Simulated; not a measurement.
# HgTe (CsCl type): maximally localised Wannier functions

Where do the localised orbitals of HgTe (CsCl type) sit, how far are they spread, and how do the settings change that? Plan: PBE, anion s p, 4×4×4; PBE, anion s p, 6×6×6; PBE, anion p, 4×4×4; PBE, all s p, disentangled, 4×4×4; PBE, metal d and anion p, 4×4×4; PBE, metal d, 4×4×4; r2SCAN, anion s p, 4×4×4; r2SCAN, metal d and anion p, 4×4×4 (level, trial orbitals, Wannier mesh).

Program: an electronic-structure code. Level of theory: plane waves, PAW. These are calculated values, not measurements.

2 further runs of the same task are left out: 2 that didn't finish. Runs told in other sessions of the task aren't counted.

### Step 1. The structure to begin with

It takes space group Pm-3m (No. 221, cubic). Conventional cell: a = 3.790 Å, b = 3.790 Å, c = 3.790 Å, α = 90.00°, β = 90.00°, γ = 90.00°. Hg (site symmetry m-3m) is surrounded by 8 Te at 3.28 Å. Te (site symmetry m-3m) has 8 Hg at 3.28 Å in its first shell of neighbours.

Coordinates:

```xyz
2
Lattice="3.7903 0.0000 0.0000 0.0000 3.7903 0.0000 0.0000 0.0000 3.7903" Properties=species:S:1:pos:R:3 pbc="T T T"
Hg    0.0000    0.0000    0.0000
Te    1.8952    1.8952    1.8952
```

Cell and atoms come from an earlier r2SCAN relaxation. No run includes spin-orbit coupling, which matters for Hg, Te.

### Step 2. PBE, anion s p, 4×4×4

The input, input.yaml:

```yaml
crystal:
  lattice:
    - [3.7903382849, 0.0, 0.0]
    - [0.0, 3.7903382849, 0.0]
    - [0.0, 0.0, 3.7903382849]
  atoms:
    - { symbol: Hg, position: [0.0, 0.0, 0.0] }
    - { symbol: Te, position: [0.5, 0.5, 0.5] }
kpoints:
  mp_grid: { grid: [6, 6, 6] }
  band_path:
    path:
      - [[0.0, 0.0, 0.0], [4.701013487768e-52, 0.5, 4.303024081285e-70], [0.5, 0.5, 8.46859303671e-36], [0.0, 0.0, 0.0], [0.5, 0.5, 0.5], [4.701013487768e-52, 0.5, 4.303024081285e-70]]
      - [[0.5, 0.5, 0.5], [0.5, 0.5, 8.46859303671e-36]]
    npoints: 10
hamiltonian:
  xc: pbe
scf:
  occupations: { method: fermi_dirac, width: 0.02 }
  n_extra_bands: 6
output:
  forces: false
  stress: false
  eigenvalues: true
  wannier:
    kmesh: [4, 4, 4]
    projections: [{ species: Te, l: s, shell: 5 }, { species: Te, l: p, shell: 5 }]
    minimise: true
    write_hr: true
    conv_tol: 1.0e-08
    max_iter: 3000
```

Started as:

```
$ dft run input.yaml --threads 4 --pin off --max-ram 3686MiB --backend cpu --events-out ev --progress --plain --runs-dir out
```

Standard output, cut to the lines that bear on the results:

```text
Warning: RAYON_NUM_THREADS=4 ignored (pool sized by the plan → 4); use --threads N
scf.n_extra_bands = 6 over 18 filled bands (N_el = 36.0): the run solves 24 bands
[...]
Pseudopotentials: kind: paw
Pseudopotential: Hg, paw, valence charge 20, recommended cutoff 420 eV (normal), Hg.paw
Pseudopotential: Te, paw, valence charge 16, recommended cutoff 420 eV (normal), Te.paw
Functional definition: PBE
[...]
Crystal: 2 atoms, lattice volume = 54.455 Å³
Basis set: ecut = 420 eV, 1045 PW (Γ)
Bands: 24, of which v1, the nominal top of the filled ones, is band 18 counted from 1 (17 counted from 0)
Symmetry: 48 space group operations
Space group: Pm-3m (ITA 221), of the structure as read, at distance tolerance 3.8e-5 Å
k-points: 20 of 216
[...]
NSCF: frozen V_eff on 13 k-points
the Wannier pass solved 13 of the 64 points of its mesh, and has the states at the others by symmetry: states obtained by the crystal's operations at points that were solved too leave a residual of 5.11e-13 eV (read by the count's bands and the next), within 4.17e-6 eV
SCF converged after 6 iterations
Free energy (F): -20792.933139 eV
[...]
E sigma→0 (E₀):  -20792.931785 eV
Entropy (-TS):   -0.002707 eV (-1.353 meV/atom)
Fermi energy:    11.836613 eV
[...]
--- Band table (eV; the first three rows and the last of 20) ---
[... band rows left out ...]
[...]
Wannier search: line search 1 of at most 3000: gauge-dependent spread (as the search counts it) 1.9430550 Å², largest recent change 2.2e-1 Å² and fall left 3.6e-4 Å² against conv_tol 1.0e-8 Å², 0 stops escaped
```

Run time: 1.7 s. Hardware: 4 threads of Arm Neoverse V2, shared host; peak memory 0.31 GiB.

wannier.win, as written (k points left out):

```
! dft wannier90 interface
! projections by site (counted from 0) and shell: 1 5S, 1 5P
! states of the run's bands (counted from 1): 10-10, combinations of 16-19
! their least projectability: 0.4978
num_bands = 4
num_wann  = 4
num_iter  = 2000
conv_tol = 1e-8
conv_window = 5
guiding_centres = true
write_hr = true

begin unit_cell_cart
Ang
  3.7903382849  0.0  0.0
  0.0  3.7903382849  0.0
  0.0  0.0  3.7903382849
end unit_cell_cart

begin atoms_frac
Hg  0.0  0.0  0.0
Te  0.5  0.5  0.5
end atoms_frac

mp_grid = 4 4 4
```

wannier.win names the bands that the functions span: 10, combinations of 16-19 (counted from 1; 18 are filled by count, though the bands overlap). Combinations are drawn from entangled bands, so such a model needn't follow any one band.

The head of wannier.spreads.toml:

```toml
omega_i_ang2 = 11.95719373986502
omega_d_ang2 = 0.0037030097880509866
omega_od_ang2 = 1.2394027848765925
omega_total_ang2 = 13.200299534529663
least_projectability = 0.49783712183461165
b_vectors_match_mmn = true
n_iter = 38
converged = true
rejected_fitted_steps = 0
```

The functions (centres in Å, on-site energies from the highest level of the last filled band):

```
n      x      y      z  spread (Å²)  on-site (eV)  nearest atoms  distance (Å)
1  1.564  1.564  1.564        3.120        -5.667            Te2          0.57
2  1.810  1.810  2.418        3.360        -4.848            Te2          0.54
3  2.418  1.810  1.810        3.360        -4.847            Te2          0.54
4  1.810  2.418  1.811        3.360        -4.847            Te2          0.54
```

The largest hoppings ⟨m, 0|H|n, R⟩, one of each Hermitian pair (signs follow the phases of the functions):

| m | n | R | distance (Å) | t (eV) |
| --- | --- | --- | --- | --- |
| 1 | 2 | 0 0 0 | 0.92 | -2.360 |
| 1 | 3 | 0 0 0 | 0.92 | -2.360 |
| 1 | 4 | 0 0 0 | 0.92 | -2.360 |
| 2 | 3 | 0 0 0 | 0.86 | -1.986 |
| 2 | 4 | 0 0 0 | 0.86 | -1.986 |
| 3 | 4 | 0 0 0 | 0.86 | -1.986 |
| 2 | 1 | 0 0 1 | 2.96 | -0.743 |
| 3 | 1 | 1 0 0 | 2.96 | -0.743 |
| 4 | 1 | 0 1 0 | 2.96 | -0.743 |
| 4 | 4 | 0 1 0 | 3.79 | 0.729 |
| 3 | 3 | 1 0 0 | 3.79 | 0.729 |
| 2 | 2 | 0 0 1 | 3.79 | 0.729 |
| 1 | 2 | 0 0 1 | 4.66 | -0.330 |
| 1 | 3 | 1 0 0 | 4.66 | -0.330 |

Interpolated bands at the corners of the path, eV from the highest level of the last filled band:

| point | e1 | e2 | e3 | e4 |
| --- | --- | --- | --- | --- |
| Γ | -12.90 | -1.56 | -1.56 | -1.56 |
| X | -11.84 | -5.78 | 0.00 | 0.00 |
| M | -11.38 | -4.73 | -4.73 | -0.03 |
| Γ | -12.90 | -1.56 | -1.56 | -1.56 |
| R | -10.46 | -2.18 | -2.18 | -2.18 |
| X | -11.84 | -5.78 | 0.00 | 0.00 |
| R | -10.46 | -2.18 | -2.18 | -2.18 |
| M | -11.38 | -4.73 | -4.73 | -0.03 |

Along the path each interpolated band stays within 0.04, 1.03, 0.25, 0.09 eV of the nearest computed level, from the lowest band up.

Misses of an eV or more mean that the model does not follow those bands.

### Step 3. PBE, anion s p, 6×6×6

input.yaml: that of step 2 with these lines changed.

```diff
@@ -25,3 +25,3 @@
   wannier:
-    kmesh: [4, 4, 4]
+    kmesh: [6, 6, 6]
     projections: [{ species: Te, l: s, shell: 5 }, { species: Te, l: p, shell: 5 }]
```

Started as:

```
$ dft run input.yaml --threads 4 --pin off --max-ram 3686MiB --backend cpu --events-out ev --progress --plain --runs-dir out
```

Standard output:

```text
Warning: RAYON_NUM_THREADS=4 ignored (pool sized by the plan → 4); use --threads N
scf.n_extra_bands = 6 over 18 filled bands (N_el = 36.0): the run solves 24 bands
Engine: dft, aarch64-unknown-linux-gnu
[... 4 set-up lines as earlier in the session ...]
  parameter kappa = 0.804
  parameter beta = 0.06672455060314922
  exchange = pbe_x(kappa = kappa, mu = beta*pi^2/3)
  correlation = pbe_c(beta = beta)
Crystal: 2 atoms, lattice volume = 54.455 Å³
Basis set: ecut = 420 eV, 1045 PW (Γ)
Bands: 24, of which v1, the nominal top of the filled ones, is band 18 counted from 1 (17 counted from 0)
[... 2 set-up lines as earlier in the session ...]
k-points: 20 of 216
Non-local potential: Hg, projectors of the file, l = 0: 3, l = 1: 2, l = 2: 2, l = 3: 1
Non-local potential: Te, projectors of the file, l = 0: 2, l = 1: 2, l = 2: 2, l = 3: 2
PAW form: soft (Blöchl's): semilocal exchange-correlation on the pseudo side does not see the compensation charge
PAW one-centre angular grid: Hg, 590 points (default); XC on 64 Gauss nodes
PAW one-centre angular grid: Te, 590 points (default); XC on 64 Gauss nodes
Initial density: superposition of atomic densities (neutral atoms: chi_scale 0, normalization atom), corrected by the library's trained network
Initial wavefunctions: pseudopotential atomic-orbital guess
Functional: x = pbe(κ = 0.804, μ = 0.2195149727645171), c = pbe(β = 0.06672455060314922)
SCF iter   1: F=—  HF=-20792.935106 eV  |F-HF|=—  |Δ(HF+E_count)|=         —  Δρ=2.20e-3  dr2=6.98e-3  ethr=1.77e-3  ⟨swp⟩=6.6  Hψ=2342  notcnv=0
preconditioner: auto → Kerker (q_TF=auto, 2.546 Å⁻¹)  [metal: Δε(μ)=0.055 eV  Ē_g=11.802 eV  σ=0.020 eV  W_gap=0.46  n_scr=18 (ndim 8)  ℏωp=21.3 eV  f_vac=0.000  D(μ)=2.13/eV (n_scr^D=18)]
SCF iter   2: F=—  HF=-20792.934051 eV  |F-HF|=—  |Δ(HF+E_count)|=   1.05e-3  Δρ=1.43e-3  dr2=3.01e-3  ethr=1.94e-5  ⟨swp⟩=2.0  Hψ=860  notcnv=0  defer=19
SCF iter   3: F=—  HF=-20792.933120 eV  |F-HF|=—  |Δ(HF+E_count)|=   9.31e-4  Δρ=2.98e-4  dr2=8.03e-5  ethr=8.37e-6  ⟨swp⟩=2.3  Hψ=638  notcnv=0  defer=19
SCF iter   4: F=—  HF=-20792.933135 eV  |F-HF|=—  |Δ(HF+E_count)|=   1.49e-5  Δρ=1.16e-4  dr2=5.89e-6  ethr=2.23e-7  ⟨swp⟩=2.0  Hψ=634  notcnv=0  defer=19
SCF iter   5: F=—  HF=-20792.933138 eV  |F-HF|=—  |Δ(HF+E_count)|=   3.34e-6  Δρ=3.06e-5  dr2=4.55e-7  ethr=1.64e-8  ⟨swp⟩=2.0  Hψ=623  notcnv=0  defer=19
SCF iter   6: F=-20792.933139 eV  HF=-20792.933139 eV  |F-HF|=1.55e-9  |Δ(HF+E_count)|=   1.82e-7  Δρ=7.23e-6  dr2=2.27e-8  ethr=2.78e-10  ⟨swp⟩=7.5  Hψ=1873  notcnv=0
SCF 1 converged in 6 iterations: F = -20792.933139 eV  dr2 = 2.27e-8
NSCF: frozen V_eff on 62 k-points
NSCF: frozen V_eff on 23 k-points
WARN: eigensolver did not converge (k=21): 1 band(s) unlocked after 20 sweeps at ethr=1.59e-12 eV (storage-precision floor; scheduled 1.00e-12 eV) (lowest unlocked band 23, counted from 0; max residual 1.63e-5 eV among the unlocked bands, 1.63e-5 eV over every band; other slots of this pass that fall short are told together in one closing line; warning suppressed until the next SCF loop or pass starts)
the Wannier pass solved 23 of the 216 points of its mesh, and has the states at the others by symmetry: states obtained by the crystal's operations at points that were solved too leave a residual of 4.30e-13 eV (read by the count's bands and the next), within 4.76e-6 eV
NSCF: frozen V_eff on 23 k-points
the Wannier pass solved 23 of the 216 points of its mesh, and has the states at the others by symmetry: states obtained by the crystal's operations at points that were solved too leave a residual of 5.26e-13 eV (read by the count's bands and the next), within 4.76e-6 eV
SCF converged after 6 iterations
Free energy (F): -20792.933139 eV
Harris-Foulkes:  -20792.933139 eV  (|F-HF|=1.55e-9)
Internal energy: -20792.930432 eV  (E = F + TS)
E sigma→0 (E₀):  -20792.931785 eV
Entropy (-TS):   -0.002707 eV (-1.353 meV/atom)
Fermi energy:    11.836613 eV
--- Per-component energies (eV) ---
  E_band       = -649.367649
  E_kinetic    = 783.830862
  E_local      = -3747.314166  (includes V_loc(G=0)·N_el)
  E_nonlocal   = -237.501527
  E_hartree    = 1869.708683
  E_xc         = -344.198811
  E_vxc        = -365.710521  (∫ρ·V_xc dr)
  E_paw        = -14607.034637  (= ΣΔE_a)
  E_vpaw       = -822.084322  (= ΣTr[D̂ρ^β])
  E_aug_tail   = 0.000718  (compensation charges beyond the density's cutoff)
  E_ewald      = -4510.421554
  E_smearing   = -0.002707  (= −TS)
  E_closure    = 0.000000  (closes the sum)
  Σ components = -20792.933139   (vs F -20792.933139, Δ=0.00e0)
--- Band table (eV; the first three rows and the last of 20) ---
  k-point 0: bands = ["-102.5176", "-50.9743", "-50.9743", "-50.9743", "-25.0883", "-25.0883", "-25.0812", "-25.0812", "-25.0812", "-0.3977", "5.2132", "5.2132", "5.6864", "5.6864", "5.6864", "9.6645", "10.9447", "10.9447", "10.9447", "17.5275", "17.5275", "21.5480", "21.5480", "21.5480"]
  k-point 1: bands = ["-102.5176", "-50.9747", "-50.9743", "-50.9743", "-25.0883", "-25.0864", "-25.0816", "-25.0816", "-25.0811", "-0.1910", "5.2281", "5.2594", "5.6046", "5.6046", "5.6906", "8.2148", "11.2655", "11.2655", "11.9305", "17.5826", "18.3789", "20.3191", "20.3272", "20.3272"]
  k-point 2: bands = ["-102.5176", "-50.9755", "-50.9742", "-50.9742", "-25.0882", "-25.0826", "-25.0825", "-25.0825", "-25.0810", "0.3186", "5.1146", "5.2581", "5.4543", "5.4543", "5.6990", "6.7693", "12.0180", "12.0180", "13.0704", "16.7416", "17.7133", "18.4062", "18.4062", "22.3400"]
  k-point 19: bands = ["-102.5176", "-50.9757", "-50.9757", "-50.9757", "-25.0847", "-25.0847", "-25.0847", "-25.0766", "-25.0766", "2.0353", "4.8718", "4.8718", "4.8718", "5.9243", "5.9243", "10.3240", "10.3240", "10.3240", "10.7470", "13.0872", "13.0872", "13.0872", "28.0885", "28.0885"]
Wannier search: line search 1 of at most 3000: gauge-dependent spread (as the search counts it) 2.0363853 Å², largest recent change 3.9e-1 Å² and fall left 1.3e-3 Å² against conv_tol 1.0e-8 Å², 0 stops escaped
```

It took 2.4 s on 4 threads of Arm Neoverse V2, shared host; peak memory 0.38 GiB.

The eigensolver's warning concerns residuals under 0.0001 eV, too small to move the results.

wannier.win names the bands that the functions span: 10, combinations of 16-19 (counted from 1; 18 are filled by count, though the bands overlap). Combinations are drawn from entangled bands, so such a model needn't follow any one band.

The head of wannier.spreads.toml:

```toml
omega_i_ang2 = 13.93604136820204
omega_d_ang2 = 0.0023739870457864967
omega_od_ang2 = 1.2479397919614201
omega_total_ang2 = 15.186355147209248
least_projectability = 0.497837121876126
b_vectors_match_mmn = true
n_iter = 49
converged = true
rejected_fitted_steps = 0
```

The functions (centres in Å, on-site energies from the highest level of the last filled band):

```csv
n,x,y,z,spread (Å²),on-site (eV),nearest atoms,distance (Å)
1,1.584,1.584,1.584,3.646,-5.499,Te2,0.54
2,1.809,1.809,2.389,3.847,-4.935,Te2,0.51
3,2.389,1.809,1.809,3.847,-4.935,Te2,0.51
4,1.809,2.389,1.809,3.847,-4.935,Te2,0.51
```

Along the path each interpolated band stays within 0.01, 1.05, 0.12, 0.06 eV of the nearest computed level, from the lowest band up.

Misses of an eV or more mean that the model does not follow those bands.

### Step 4. PBE, anion p, 4×4×4

input.yaml: that of step 3 with these lines changed.

```diff
@@ -25,4 +25,4 @@
   wannier:
-    kmesh: [6, 6, 6]
-    projections: [{ species: Te, l: s, shell: 5 }, { species: Te, l: p, shell: 5 }]
+    kmesh: [4, 4, 4]
+    projections: [{ species: Te, l: p, shell: 5 }]
     minimise: true
@@ -31 +31,5 @@
     max_iter: 3000
+  write_density: true
+  write_potential: true
+  elf: true
+  volumetric_format: npy
```

Started as:

```
$ dft run input.yaml --threads 4 --pin off --max-ram 3686MiB --backend cpu --events-out ev --progress --plain --runs-dir out
```

Standard output:

```text
Warning: RAYON_NUM_THREADS=4 ignored (pool sized by the plan → 4); use --threads N
scf.n_extra_bands = 6 over 18 filled bands (N_el = 36.0): the run solves 24 bands
[... 9 set-up lines as earlier in the session ...]
Crystal: 2 atoms, lattice volume = 54.455 Å³
Basis set: ecut = 420 eV, 1045 PW (Γ)
Bands: 24, of which v1, the nominal top of the filled ones, is band 18 counted from 1 (17 counted from 0)
[... 2 set-up lines as earlier in the session ...]
k-points: 20 of 216
[... 8 set-up lines as earlier in the session ...]
SCF iter   1: F=—  HF=-20792.935106 eV  |F-HF|=—  |Δ(HF+E_count)|=         —  Δρ=2.20e-3  dr2=6.98e-3  ethr=1.77e-3  ⟨swp⟩=6.6  Hψ=2342  notcnv=0
preconditioner: auto → Kerker (q_TF=auto, 2.546 Å⁻¹)  [metal: Δε(μ)=0.055 eV  Ē_g=11.802 eV  σ=0.020 eV  W_gap=0.46  n_scr=18 (ndim 8)  ℏωp=21.3 eV  f_vac=0.000  D(μ)=2.13/eV (n_scr^D=18)]
SCF iter   2: F=—  HF=-20792.934051 eV  |F-HF|=—  |Δ(HF+E_count)|=   1.05e-3  Δρ=1.43e-3  dr2=3.01e-3  ethr=1.94e-5  ⟨swp⟩=2.0  Hψ=860  notcnv=0  defer=19
SCF iter   3: F=—  HF=-20792.933120 eV  |F-HF|=—  |Δ(HF+E_count)|=   9.31e-4  Δρ=2.98e-4  dr2=8.03e-5  ethr=8.37e-6  ⟨swp⟩=2.3  Hψ=638  notcnv=0  defer=19
SCF iter   4: F=—  HF=-20792.933135 eV  |F-HF|=—  |Δ(HF+E_count)|=   1.49e-5  Δρ=1.16e-4  dr2=5.89e-6  ethr=2.23e-7  ⟨swp⟩=2.0  Hψ=634  notcnv=0  defer=19
SCF iter   5: F=—  HF=-20792.933138 eV  |F-HF|=—  |Δ(HF+E_count)|=   3.34e-6  Δρ=3.06e-5  dr2=4.55e-7  ethr=1.64e-8  ⟨swp⟩=2.0  Hψ=623  notcnv=0  defer=19
SCF iter   6: F=-20792.933139 eV  HF=-20792.933139 eV  |F-HF|=1.55e-9  |Δ(HF+E_count)|=   1.82e-7  Δρ=7.23e-6  dr2=2.27e-8  ethr=2.78e-10  ⟨swp⟩=7.5  Hψ=1873  notcnv=0
SCF 1 converged in 6 iterations: F = -20792.933139 eV  dr2 = 2.27e-8
NSCF: frozen V_eff on 62 k-points
NSCF: frozen V_eff on 13 k-points
the Wannier pass solved 13 of the 64 points of its mesh, and has the states at the others by symmetry: states obtained by the crystal's operations at points that were solved too leave a residual of 4.89e-13 eV (read by the count's bands and the next), within 4.17e-6 eV
NSCF: frozen V_eff on 13 k-points
the Wannier pass solved 13 of the 64 points of its mesh, and has the states at the others by symmetry: states obtained by the crystal's operations at points that were solved too leave a residual of 5.01e-13 eV (read by the count's bands and the next), within 4.17e-6 eV
SCF converged after 6 iterations
Free energy (F): -20792.933139 eV
Harris-Foulkes:  -20792.933139 eV  (|F-HF|=1.55e-9)
Internal energy: -20792.930432 eV  (E = F + TS)
E sigma→0 (E₀):  -20792.931785 eV
Entropy (-TS):   -0.002707 eV (-1.353 meV/atom)
Fermi energy:    11.836613 eV
--- Per-component energies (eV) ---
  E_band       = -649.367649
  E_kinetic    = 783.830862
  E_local      = -3747.314166  (includes V_loc(G=0)·N_el)
  E_nonlocal   = -237.501527
  E_hartree    = 1869.708683
  E_xc         = -344.198811
  E_vxc        = -365.710521  (∫ρ·V_xc dr)
  E_paw        = -14607.034637  (= ΣΔE_a)
  E_vpaw       = -822.084322  (= ΣTr[D̂ρ^β])
  E_aug_tail   = 0.000718  (compensation charges beyond the density's cutoff)
  E_ewald      = -4510.421554
  E_smearing   = -0.002707  (= −TS)
  E_closure    = 0.000000  (closes the sum)
  Σ components = -20792.933139   (vs F -20792.933139, Δ=0.00e0)
--- Band table (eV; the first three rows and the last of 20) ---
  k-point 0: bands = ["-102.5176", "-50.9743", "-50.9743", "-50.9743", "-25.0883", "-25.0883", "-25.0812", "-25.0812", "-25.0812", "-0.3977", "5.2132", "5.2132", "5.6864", "5.6864", "5.6864", "9.6645", "10.9447", "10.9447", "10.9447", "17.5275", "17.5275", "21.5480", "21.5480", "21.5480"]
  k-point 1: bands = ["-102.5176", "-50.9747", "-50.9743", "-50.9743", "-25.0883", "-25.0864", "-25.0816", "-25.0816", "-25.0811", "-0.1910", "5.2281", "5.2594", "5.6046", "5.6046", "5.6906", "8.2148", "11.2655", "11.2655", "11.9305", "17.5826", "18.3789", "20.3191", "20.3272", "20.3272"]
  k-point 2: bands = ["-102.5176", "-50.9755", "-50.9742", "-50.9742", "-25.0882", "-25.0826", "-25.0825", "-25.0825", "-25.0810", "0.3186", "5.1146", "5.2581", "5.4543", "5.4543", "5.6990", "6.7693", "12.0180", "12.0180", "13.0704", "16.7416", "17.7133", "18.4062", "18.4062", "22.3400"]
  k-point 19: bands = ["-102.5176", "-50.9757", "-50.9757", "-50.9757", "-25.0847", "-25.0847", "-25.0847", "-25.0766", "-25.0766", "2.0353", "4.8718", "4.8718", "4.8718", "5.9243", "5.9243", "10.3240", "10.3240", "10.3240", "10.7470", "13.0872", "13.0872", "13.0872", "28.0885", "28.0885"]
Wannier search: line search 1 of at most 3000: gauge-dependent spread (as the search counts it) 0.0488456 Å², largest recent change 5.6e-17 Å² and fall left 9.9e-23 Å² against conv_tol 1.0e-8 Å², 0 stops escaped
```

It took 1.7 s on 4 threads of Arm Neoverse V2, shared host; peak memory 0.32 GiB.

wannier.win names the bands that the functions span: combinations of 16-19 (counted from 1; 18 are filled by count, though the bands overlap). Combinations are drawn from entangled bands, so such a model needn't follow any one band.

The head of wannier.spreads.toml:

```toml
omega_i_ang2 = 12.063969335262755
omega_d_ang2 = 0.00000000000000000000002951489061044007
omega_od_ang2 = 0.04884559149108776
omega_total_ang2 = 12.112814926753842
least_projectability = 0.49783712184648965
b_vectors_match_mmn = true
n_iter = 5
converged = true
rejected_fitted_steps = 0
```

The functions (centres in Å, on-site energies from the highest level of the last filled band):

| n | x | y | z | spread (Å²) | on-site (eV) | nearest atoms | distance (Å) |
| --- | --- | --- | --- | --- | --- | --- | --- |
| 1 | 1.895 | 1.895 | 1.895 | 4.038 | -2.803 | Te2 | 0.00 |
| 2 | 1.895 | 1.895 | 1.895 | 4.038 | -2.803 | Te2 | 0.00 |
| 3 | 1.895 | 1.895 | 1.895 | 4.038 | -2.803 | Te2 | 0.00 |

The largest hoppings ⟨m, 0|H|n, R⟩, one of each Hermitian pair (signs follow the phases of the functions):

```
m  n      R  distance (Å)  t (eV)
3  3  0 1 0          3.79   1.069
2  2  1 0 0          3.79   1.069
1  1  0 0 1          3.79   1.069
1  1  0 1 0          3.79  -0.384
3  3  0 0 1          3.79  -0.384
1  1  1 0 0          3.79  -0.384
3  3  1 0 0          3.79  -0.384
2  2  0 0 1          3.79  -0.384
```

Interpolated bands at the corners of the path, eV from the highest level of the last filled band:

| point | e1 | e2 | e3 |
| --- | --- | --- | --- |
| Γ | -1.56 | -1.56 | -1.56 |
| X | -5.78 | 0.00 | 0.00 |
| M | -4.73 | -4.73 | -0.03 |
| Γ | -1.56 | -1.56 | -1.56 |
| R | -2.18 | -2.18 | -2.18 |
| X | -5.78 | 0.00 | 0.00 |
| R | -2.18 | -2.18 | -2.18 |
| M | -4.73 | -4.73 | -0.03 |

Along the path each interpolated band stays within 1.05, 0.26, 0.08 eV of the nearest computed level, from the lowest band up.

Misses of an eV or more mean that the model does not follow those bands.

(Continued in part 2 of 3.)
